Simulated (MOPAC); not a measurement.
**PM6-ORG run of C4H9FOZn (SMILES CC(C)(C)[O][Zn][F])**

Aim: the vertical ionisation energy of C4H9FOZn at PM6-ORG, from 2 runs. 

The calculation is run with MOPAC 23.2.5.

7 further runs of the same task are left out: 1 that didn't finish, 6 set aside as unsound or not needed.

## (1) The system as given

The species is C4H9FOZn (16 atoms), meant as a singlet with charge 0. SMILES: `CC(C)(C)[O][Zn][F]`. The shape was relaxed beforehand at PM6-ORG. This is one conformer, not always the lowest.

Bond lengths: C1–C2 1.534 Å, C2–C3 1.565 Å, C2–C4 1.565 Å, C2–O5 1.372 Å, O5–Zn6 1.872 Å, Zn6–F7 1.819 Å, C1–H8 1.097 Å, C1–H9 1.095 Å, C1–H10 1.097 Å, C3–H11 1.095 Å, C3–H12 1.136 Å, C3–H13 1.099 Å, C4–H14 1.099 Å, C4–H15 1.136 Å, C4–H16 1.095 Å. Some angles: C1–C2–C3 111.1°, C1–C2–C4 111.1°, C1–C2–O5 109.2°, C3–C2–C4 108.7°, C3–C2–O5 108.4°, C4–C2–O5 108.4°, C2–O5–Zn6 102.8°, O5–Zn6–F7 158.4°, C2–C1–H8 111.2°, C2–C1–H9 112.2°.

## (2) The harmonic vibrations at PM6-ORG

Input file c4h9fozn.mop:

```
PM6-ORG THERMO(298,398,100) FORCE AUX(PRECISION=6) T=10M THREADS=1
C4H9FOZn, PM6-ORG

C     -0.320533 +1    -1.480132 +1    -1.013377 +1
C     -0.175867 +1    -0.136670 +1    -0.286556 +1
C      1.316110 +1     0.334736 +1    -0.266211 +1
C     -0.690472 +1    -0.236096 +1     1.187849 +1
O     -0.920054 +1     0.812563 +1    -0.940889 +1
Zn    -0.617295 +1     2.351503 +1     0.080248 +1
F     -0.741314 +1     4.092265 +1     0.593093 +1
H     -1.369585 +1    -1.798327 +1    -1.052633 +1
H      0.254634 +1    -2.276353 +1    -0.529614 +1
H      0.016338 +1    -1.405757 +1    -2.054675 +1
H      1.941286 +1    -0.245766 +1     0.420513 +1
H      1.445132 +1     1.417303 +1     0.052932 +1
H      1.767998 +1     0.251687 +1    -1.264606 +1
H     -1.671548 +1    -0.729511 +1     1.229375 +1
H     -0.820848 +1     0.773702 +1     1.691516 +1
H     -0.017141 +1    -0.800877 +1     1.841336 +1
```

On the command line:

```console
$ mopac c4h9fozn.mop
```

c4h9fozn.out:

```text
MOPAC v23.2.5
PM6-ORG CALCULATION RESULTS
[...]
           Empirical Formula: C4 H9 O Zn F  =    16 atoms
      MOLECULAR POINT GROUP   :   Cs
[...]
 DIPOLE           X         Y         Z       TOTAL
 POINT-CHG.    -2.795     2.099    -3.715     5.101
 HYBRID         0.704     0.208    -0.369     0.822
 SUM           -2.091     2.307    -4.083     5.135
          GRADIENT NORM =   0.09121
[...]
          ZERO POINT ENERGY      70.419 KCAL/MOL
[...]
 FREQUENCY            64.13         C  1 -- C  2         +12.4% (421.5%)      0.0%
[...]
 FREQUENCY            70.19         C  1 -- C  2         +15.5% (311.6%)      0.0%
[...]
 FREQUENCY          2853.48         C  1 -- H 10         +27.5% ( 53.0%)     96.3%
[...]
 FREQUENCY          2855.79         C  1 -- H 10         +20.9% ( 46.3%)     96.3%
[...]
 FREQUENCY          2855.94         C  1 -- H  9         +42.0% ( 65.5%)     99.4%
[...]
 FREQUENCY          2857.63         C  1 -- H  9         +20.7% ( 46.1%)     99.4%
[...]
   TEMP. (K)   PARTITION FUNCTION   H.O.F.    ENTHALPY  HEAT CAPACITY ENTROPY
                                   KCAL/MOL   CAL/MOLE    CAL/K/MOL  CAL/K/MOL
 298.00  VIB.     0.1207D+04                  4634.1651    29.0925    29.6526
         ROT.     0.3998D+06                   888.2803     2.9808    28.6132
         INT.     0.4827D+09                  5522.4454    32.0733    58.2658
         TRA.     0.1911D+28                  1480.4672     4.9680    41.0697
         TOT.                      -79.038    7002.9126    37.0413    99.3354
 298.00  VIB.     0.1207D+04                  4634.1651    29.0925    29.6526
         ROT.     0.3998D+06                   888.2803     2.9808    28.6132
[...]
           FORCE CONSTANT IN CARTESIAN COORDINATES (Millidynes/A)
    ATOM   CHEMICAL       X               Y               Z
   NUMBER   SYMBOL  FORCE CONSTANT  FORCE CONSTANT  FORCE CONSTANT
      1       C        7.312303        7.526043        7.562111
      2       C        7.900878        6.569663        7.045678
      3       C        6.721836        6.863361        7.508178
      4       C        6.721657        7.264422        7.107295
      5       O        3.000077        1.899905        4.363686
      6      Zn        4.131172        0.289753        0.487597
      7       F        2.257257        0.068175        0.151504
      8       H        1.288607        3.623783        0.407235
      9       H        1.324217        1.172115        2.808837
     10       H        1.289340        1.185081        2.845204
[...]
 * JOB ENDED NORMALLY *
[...]
```

It took 0.48 s on 1 thread of Arm Neoverse N1, shared host.

## (3) The doublet cation: the energy at PM6-ORG

Input file mol.mop:

```
PM6-ORG DOUBLET UHF 1SCF DISP CHARGE=1 AUX(PRECISION=9) THREADS=1
energy of C4H9FOZn

C     -0.320533 +1    -1.480132 +1    -1.013377 +1
C     -0.175867 +1    -0.136670 +1    -0.286556 +1
C      1.316110 +1     0.334736 +1    -0.266211 +1
C     -0.690472 +1    -0.236096 +1     1.187849 +1
O     -0.920054 +1     0.812563 +1    -0.940889 +1
Zn    -0.617295 +1     2.351503 +1     0.080248 +1
F     -0.741314 +1     4.092265 +1     0.593093 +1
H     -1.369585 +1    -1.798327 +1    -1.052633 +1
H      0.254634 +1    -2.276353 +1    -0.529614 +1
H      0.016338 +1    -1.405757 +1    -2.054675 +1
H      1.941286 +1    -0.245766 +1     0.420513 +1
H      1.445132 +1     1.417303 +1     0.052932 +1
H      1.767998 +1     0.251687 +1    -1.264606 +1
H     -1.671548 +1    -0.729511 +1     1.229375 +1
H     -0.820848 +1     0.773702 +1     1.691516 +1
H     -0.017141 +1    -0.800877 +1     1.841336 +1
```

On the command line:

```console
$ mopac mol.mop
```

mol.out (excerpt; [...] marks lines left out):

```text
MOPAC v23.2.5
PM6-ORG CALCULATION RESULTS
[...]
           Empirical Formula: C4 H9 O Zn F  =    16 atoms
      MOLECULAR POINT GROUP   :   Cs
[...]
     SCF FIELD WAS ACHIEVED
[...]
                              SUM =        136.56044 KCAL/MOL = FINAL HEAT OF FORMATION
          TOTAL ENERGY            =      -1393.81728 EV
          ELECTRONIC ENERGY       =      -5073.81790 EV
          CORE-CORE REPULSION     =       3680.00061 EV
          COSMO AREA              =        151.78 SQUARE ANGSTROMS
          COSMO VOLUME            =        142.69 CUBIC ANGSTROMS
          IONIZATION POTENTIAL    =         17.124925 EV
          ALPHA SOMO LUMO (EV)    =        -17.129 -6.848
          BETA  SOMO LUMO (EV)    =        -17.125 -8.323
          NO. OF ALPHA ELECTRONS  =         20
          NO. OF BETA  ELECTRONS  =         19
          MOLECULAR WEIGHT        =        157.4929         POINT GROUP:  Cs
[...]
                             CARTESIAN COORDINATES
   1    C       -0.320533000    -1.480132000    -1.013377000
[...]
              NET ATOMIC CHARGES AND DIPOLE CONTRIBUTIONS
  ATOM NO.   TYPE          CHARGE      No. of ELECS.   s-Pop       p-Pop
    1          C          -0.191811        4.1918     0.98816     3.20365
    2          C           0.239320        3.7607     1.04871     2.71197
    3          C          -0.152890        4.1529     0.99867     3.15422
    4          C          -0.151890        4.1519     0.99848     3.15341
    5          O          -0.153516        6.1535     1.88671     4.26680
    6         Zn           0.833581        1.1664     0.67767     0.48875
    7          F          -0.364911        7.3649     1.97069     5.39422
    8          H           0.098515        0.9015     0.90149
    9          H           0.099845        0.9002     0.90016
   10          H           0.098514        0.9015     0.90149
   11          H           0.126006        0.8740     0.87399
   12          H           0.080603        0.9194     0.91940
[...]
 DIPOLE           X         Y         Z       TOTAL
 POINT-CHG.     2.092    -6.636     0.296     6.964
 HYBRID        -0.002    -0.074    -0.036     0.082
 SUM            2.089    -6.710     0.260     7.032
[...]
                    (S**2)  =    0.762268
[...]
 * JOB ENDED NORMALLY *
[...]
```

It took 0.08 s on 1 thread of Arm Neoverse N1, shared host.

## (4) Results

Level: PM6-ORG.

| quantity | value |
| --- | --- |
| run 2, PM6-ORG: heat of formation | -79.0 kcal/mol |
| run 2, PM6-ORG: lowest harmonic wavenumber | 64 cm⁻¹ |
| run 2, PM6-ORG: highest harmonic wavenumber | 2858 cm⁻¹ |
| run 2, PM6-ORG: zero-point energy | 294.6 kJ/mol |
| doublet cation: total energy | -51.22184 Eh |
| doublet cation: HOMO energy (over α and β) | -17.12 eV |
| doublet cation: LUMO energy (over α and β) | -8.32 eV |
| doublet cation: dispersion energy | -148.73 kJ/mol |
| doublet cation: heat of formation | 136.6 kcal/mol |
| doublet cation: ⟨S²⟩ | 0.762 |
| vertical ionisation energy (to the doublet cation) | 9.349 eV |

What this shows: Removing an electron at fixed nuclei costs 9.35 eV (216 kcal/mol). All 42 modes (run 2, PM6-ORG) are real, so the shape is a minimum at this level.
